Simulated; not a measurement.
# CH7NOSi: the cost of one run

Computed with an electronic-structure code, Gaussian basis. Level: PBE0-D4, def2-SVP first, then def2-TZVP.

115 further runs of the same task are left out: 1 that didn't finish, 114 set aside as unsound or not needed.

**1. The system as given**

The guess: 11 atoms, charge 0, spin multiplicity 1.

Atoms are counted from 1 here; the program's logs count them from 0.

Bond lengths: Si1–N2 1.867 Å, Si1–O3 1.578 Å, Si1–H5 1.459 Å, Si1–C6 1.893 Å, N2–H7 1.010 Å, N2–H8 1.010 Å, C6–H9 1.085 Å, C6–H10 1.086 Å, C6–H11 1.086 Å. Angles: N2–Si1–O3 84.3°, N2–Si1–H5 106.5°, N2–Si1–C6 108.8°, O3–Si1–H5 120.2°, O3–Si1–C6 120.7°, H5–Si1–C6 110.9°, Si1–N2–H7 119.0°, Si1–N2–H8 119.3°, H7–N2–H8 107.8°, Si1–C6–H9 110.2°, Si1–C6–H10 111.2°, Si1–C6–H11 112.3°, H9–C6–H10 107.3°, H9–C6–H11 107.5°, H10–C6–H11 108.1°.

Geometry (Å):

```xyz
11
charge 0, multiplicity 1
Si   -0.4206    0.5850   -0.1757
N     1.3965    0.3597   -0.5402
O     0.0718    1.7643    0.7506
H     1.2302    1.3661    0.3125
H    -1.0664    0.8741   -1.4522
C    -1.0942   -1.0162    0.5761
H     1.7403    0.5740   -1.4652
H     1.8650   -0.4772   -0.2223
H    -2.1192   -0.8753    0.9030
H    -0.5155   -1.3153    1.4452
H    -1.0879   -1.8393   -0.1319
```

Distances that are to change: N2–H4 1.33 Å, Si1–N2 1.87 Å, O3–H4 1.30 Å.

**2. Constrained relaxation of the guess**

Contents of hold/in.yaml:

```yaml
crystal:
  periodic: [false, false, false]
  atoms:
    - {symbol: Si, position_ang: [-0.420600, 0.585000, -0.175700]}
    - {symbol: N, position_ang: [1.396500, 0.359700, -0.540200]}
    - {symbol: O, position_ang: [0.071800, 1.764300, 0.750600]}
    - {symbol: H, position_ang: [1.230200, 1.366100, 0.312500]}
    - {symbol: H, position_ang: [-1.066400, 0.874100, -1.452200]}
    - {symbol: C, position_ang: [-1.094200, -1.016200, 0.576100]}
    - {symbol: H, position_ang: [1.740300, 0.574000, -1.465200]}
    - {symbol: H, position_ang: [1.865000, -0.477200, -0.222300]}
    - {symbol: H, position_ang: [-2.119200, -0.875300, 0.903000]}
    - {symbol: H, position_ang: [-0.515500, -1.315300, 1.445200]}
    - {symbol: H, position_ang: [-1.087900, -1.839300, -0.131900]}
basis:
  gaussian: {orbitals: def2-SVP}
hamiltonian: {xc: pbe0, dispersion: d4}
relax: {f_tol: 0.04, max_steps: 150, escape_saddle: false, constraints: [{distance: [1, 3]}, {distance: [0, 1]}, {distance: [2, 3]}]}
```

Run with:

```bash
$ dft run in.yaml --threads 4 --pin off --events-out ev --progress --plain --max-ram 9574MiB
```

**Question.** How long does this run take on 4 threads of Arm Neoverse V1, shared host?

About 6 s.
